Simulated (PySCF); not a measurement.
# C₆H₄FNO₂: NMR shifts and electronic excitations in gas and solvents, part 2 of 2

PySCF 2.14.0. Atoms count from 0. Earlier steps stand in the parts before.

### Step 8. Ultraviolet spectrum: CAM-B3LYP/def2-SVPD in chloroform

What the job is given:

```
{"job": {"kind": "uv", "xc": "CAM-B3LYP", "basis": "def2-SVPD", "solvent": "chloroform", "nstates": 6, "ntriplets": 0}, "charge": 0, "multiplicity": 1}
O      2.966438     1.464242    -0.375695
N      2.537420     0.351886    -0.163291
O      3.213249    -0.643199    -0.024774
C      1.083273     0.197038    -0.066027
C      0.552961    -1.073759     0.139550
C     -0.824658    -1.220191     0.237773
C     -1.631459    -0.090405     0.130211
F     -2.945549    -0.228738     0.231068
C     -1.101353     1.180413    -0.078193
C      0.276207     1.325760    -0.179040
H      1.229840    -1.924332     0.220232
H     -1.286945    -2.195410     0.397961
H     -1.774758     2.035251    -0.156870
H      0.742820     2.297323    -0.341801
```

With the program's defaults for keys left out, this is: TDDFT CAM-B3LYP/def2-SVPD, vertical, IEF-PCM chloroform (non-equilibrium linear response), core orbitals frozen in the response.

Standard output:

```text
coarse grid: 13320 points
cycle   1  E = -535.0231004180  dE =  2.450e+00  |g| = 1.233e+00  |ddm| = 1.274e+01
cycle   2  E = -534.7312757055  dE =  2.918e-01  |g| = 1.865e+00  |ddm| = 4.373e+00
cycle   3  E = -535.3078580836  dE = -5.766e-01  |g| = 8.124e-02  |ddm| = 2.953e+00
cycle   4  E = -535.3085289313  dE = -6.708e-04  |g| = 6.434e-02  |ddm| = 3.624e-01
cycle   5  E = -535.3094762316  dE = -9.473e-04  |g| = 1.119e-02  |ddm| = 1.661e-01
cycle   6  E = -535.3095094543  dE = -3.322e-05  |g| = 4.024e-03  |ddm| = 4.431e-02
cycle   7  E = -535.3095141821  dE = -4.728e-06  |g| = 1.348e-03  |ddm| = 1.080e-02
final grid: 133752 points
cycle   8  E = -535.4115115569  dE = -3.495e-05  |g| = 4.962e-03  |ddm| = 2.207e-01
cycle   9  E = -535.4115085175  dE =  3.039e-06  |g| = 6.817e-03  |ddm| = 2.703e-02
cycle  10  E = -535.4115165336  dE = -8.016e-06  |g| = 8.092e-04  |ddm| = 1.230e-02
cycle  11  E = -535.4115166482  dE = -1.146e-07  |g| = 3.976e-04  |ddm| = 2.232e-03
cycle  12  E = -535.4115166811  dE = -3.287e-08  |g| = 1.357e-04  |ddm| = 7.087e-04
cycle  13  E = -535.4115166860  dE = -4.927e-09  |g| = 3.855e-05  |ddm| = 4.568e-04
cycle  14  E = -535.4115166866  dE = -6.132e-10  |g| = 2.038e-05  |ddm| = 1.226e-04
converged SCF energy = -535.4115166866

Static polarisability (au): isotropic 108.934, principal 57.874 122.472 146.455

Singlet excitations
state   eV       nm        f      main configurations
  1   4.1820    296.5   0.00049   H-2->L 0.92
  2   4.6665    265.7   0.00054   H-4->L 0.93
  3   4.7764    259.6   0.31929   H->L 0.95
  4   4.8322    256.6   0.01729   H-1->L 0.85, H->L+1 0.12
  5   6.0296    205.6   0.05696   H->L+1 0.69, H-1->L 0.13, H-1->L+2 0.09
  6   6.5177    190.2   0.23917   H-3->L 0.86
```

Run time: 50 s. Hardware: 1 thread of Arm Neoverse V1, shared host; peak memory 1.2 GiB.

In short: HOMO -9.20 eV, LUMO -1.65 eV; lowest singlet 4.18 eV.

### Step 9. Excited states and response: CAM-B3LYP/def2-SVPD in dimethylsulfoxide

The job, as its differences from that of step 8:

```diff
@@ -1,2 +1,2 @@
-{"job": {"kind": "uv", "xc": "CAM-B3LYP", "basis": "def2-SVPD", "solvent": "chloroform", "nstates": 6, "ntriplets": 0}, "charge": 0, "multiplicity": 1}
+{"job": {"kind": "uv", "xc": "CAM-B3LYP", "basis": "def2-SVPD", "solvent": "dimethylsulfoxide", "nstates": 6, "ntriplets": 0}, "charge": 0, "multiplicity": 1}
 O      2.966438     1.464242    -0.375695
```

Method: TDDFT CAM-B3LYP/def2-SVPD, vertical, IEF-PCM dimethylsulfoxide (non-equilibrium linear response), core orbitals frozen in the response.

Standard output:

```text
coarse grid: 13320 points
cycle   1  E = -535.0296869966  dE =  2.443e+00  |g| = 1.226e+00  |ddm| = 1.276e+01
cycle   2  E = -534.7521386976  dE =  2.775e-01  |g| = 1.836e+00  |ddm| = 4.313e+00
cycle   3  E = -535.3108535657  dE = -5.587e-01  |g| = 7.677e-02  |ddm| = 2.873e+00
cycle   4  E = -535.3114911825  dE = -6.376e-04  |g| = 5.995e-02  |ddm| = 3.379e-01
cycle   5  E = -535.3122917627  dE = -8.006e-04  |g| = 1.074e-02  |ddm| = 1.531e-01
cycle   6  E = -535.3123216508  dE = -2.989e-05  |g| = 3.917e-03  |ddm| = 4.030e-02
cycle   7  E = -535.3123260062  dE = -4.355e-06  |g| = 1.249e-03  |ddm| = 9.874e-03
final grid: 133752 points
cycle   8  E = -535.4143106793  dE = -3.519e-05  |g| = 4.818e-03  |ddm| = 2.209e-01
cycle   9  E = -535.4143083241  dE =  2.355e-06  |g| = 6.442e-03  |ddm| = 2.641e-02
cycle  10  E = -535.4143154555  dE = -7.131e-06  |g| = 6.786e-04  |ddm| = 1.177e-02
cycle  11  E = -535.4143155364  dE = -8.087e-08  |g| = 3.908e-04  |ddm| = 2.155e-03
cycle  12  E = -535.4143155690  dE = -3.255e-08  |g| = 1.345e-04  |ddm| = 6.800e-04
cycle  13  E = -535.4143155741  dE = -5.106e-09  |g| = 3.936e-05  |ddm| = 4.319e-04
cycle  14  E = -535.4143155748  dE = -7.212e-10  |g| = 2.121e-05  |ddm| = 1.282e-04
converged SCF energy = -535.4143155748

Static polarisability (au): isotropic 120.414, principal 64.523 136.265 160.452

Singlet excitations
state   eV       nm        f      main configurations
  1   4.2152    294.1   0.00077   H-2->L 0.93
  2   4.6971    264.0   0.28670   H->L 0.83, H-4->L 0.11
  3   4.6990    263.9   0.04141   H-4->L 0.79, H->L 0.12
  4   4.7555    260.7   0.01935   H-1->L 0.86, H->L+1 0.10
  5   6.0203    205.9   0.05536   H->L+1 0.71, H-1->L 0.11, H-1->L+2 0.10
  6   6.5329    189.8   0.22567   H-3->L 0.87
```

Run time: 50 s. Hardware: 1 thread of Arm Neoverse V1, shared host; peak memory 1.2 GiB.

In short: HOMO -9.13 eV, LUMO -1.66 eV; lowest singlet 4.22 eV.

### Step 10. Side by side: NMR shifts

Shifts (ppm) of some atoms, chosen among heavy atoms and hydrogens apart, means over like atoms, with basis size and wall time (the measured row can stand on another reference than the computed rows):

```tsv
run	C3	C4	H10	H11	O0	N1	F7	functions	time
PBE0/pcSseg-1 in chloroform	149.1	134.3	8.69	7.48	604.4	396.8	-96.7	190	25 s
PBE0/pcSseg-1 in dimethylsulfoxide	149.7	134.8	8.72	7.57	600.0	398.8	-96.2	190	22 s
WP04/pcSseg-1 in chloroform	153.7	134.4	8.41	7.25	614.4	395.3	-98.7	190	23 s
wB97X-D/pcSseg-1 in chloroform	150.1	135.8	8.74	7.51	609.4	404.0	-96.6	190	31 s
measured	–	–	–	–	–	–	-102.7	–	–
```

Measured: G. Saielli, R. Bini, A. Bagno, Computational 19F NMR. 2. Organic compounds, RSC Adv. 2014, ESI (exp. from Berger-Braun-Kalinowski 1994 and Everett 1995).

### Step 11. Comparing the runs: electronic excitations

Excitations and ground-state properties, with basis size and wall time:

```tsv
run	lowest singlet (eV)	brightest (eV)	f	gap (eV)	α (Å³)	μ (D)	functions	time
CAM-B3LYP/def2-SVPD	4.10	5.06	0.236	7.77	12.68	3.24	241	66 s
CAM-B3LYP/def2-SVPD in chloroform	4.18	4.78	0.319	7.55	16.14	3.93	241	50 s
CAM-B3LYP/def2-SVPD in dimethylsulfoxide	4.22	4.70	0.287	7.47	17.84	4.20	241	50 s
```

The continuum's effect on the ground state:

```tsv
solvent	ε	polarisation energy (Eh)	μ (D)
chloroform	4.71	-0.0082	3.93
dimethylsulfoxide	46.83	-0.0118	4.20
```

### Step 12. Outcome

What follows sums up all 2 parts.

| quantity | value |
| --- | --- |
| point group | C2v |
| rotational constants (main isotopes) | 3.99, 0.81, 0.67 GHz |
| ¹³C shifts against TMS (PBE0/pcSseg-1, chloroform, means over atoms taken as alike) | 175.9, 149.1, 134.3, 122.4 ppm |
| ¹H shifts against TMS (PBE0/pcSseg-1, chloroform, means over atoms taken as alike) | 8.69, 7.48 ppm |
| ¹⁷O shifts against H2O (PBE0/pcSseg-1, chloroform, means over atoms taken as alike) | 604.4 ppm |
| ¹⁵N shifts against NH3 (PBE0/pcSseg-1, chloroform) | 396.8 ppm |
| ¹⁹F shifts against CFCl3 (PBE0/pcSseg-1, chloroform) | -96.7 ppm |
| measured, and computed on the same scale | C6 δ 166.5, 175.9; F7 δ -102.7, -96.7 ppm |
| lowest singlet (CAM-B3LYP/def2-SVPD) | 4.10 eV (302 nm), f = 0.000 |
| brightest single state of those computed | state 4, 5.06 eV, f = 0.236 |
| range of the shift of O0 (PBE0/pcSseg-1 runs) | 600.0 to 604.4 ppm |
| range of the lowest singlet | 4.10 to 4.22 eV |

**Reading.** The optimisation took 8 steps and gained 0.028 eV; among the close pairs (by a distance rule), N1–C3 changed most, from 1.444 to 1.466 Å. No frequency check was run at this level, so the end point may be a saddle. At PBE0/pcSseg-1: The widest tensor belongs to O0, O2: span 806 ppm, with a paramagnetic part of -662 ppm. The one measured ¹³C shift is missed by +9.4 ppm (computed less measured, unscaled). The one measured ¹⁹F shift is missed by +6.0 ppm (computed less measured, unscaled). Vibration and temperature are missing from the calculation, and it holds one conformer, so part of the miss against the measured shifts is not the functional's. NICS(1)zz of -26 ppm above the planar ring from C3 marks a diatropic (aromatic) ring current. The first singlet state (HOMO−2→LUMO 0.91, HOMO−2→LUMO+2 0.08) lies at 4.10 eV and is dark; of the 6 states computed, the strongest absorption comes from state 4 at 5.06 eV (the last state computed is bright too, and its partners may lie past the list). At one level, PBE0/pcSseg-1: In ppm, O0 (with its like atoms) moves most: its shift spreads over 4.4 ppm, from 600.0 (PBE0/pcSseg-1 in dimethylsulfoxide) to 604.4 (PBE0/pcSseg-1 in chloroform). The lowest singlet runs from 4.10 eV (CAM-B3LYP/def2-SVPD) to 4.22 eV (CAM-B3LYP/def2-SVPD in dimethylsulfoxide), while the orbital gap spans 7.47 to 7.77 eV. The lowest state need not be the same one in every run. The continuum holds electrostatics alone: no hydrogen bonds to the solvent, and the gas-phase geometry is kept.
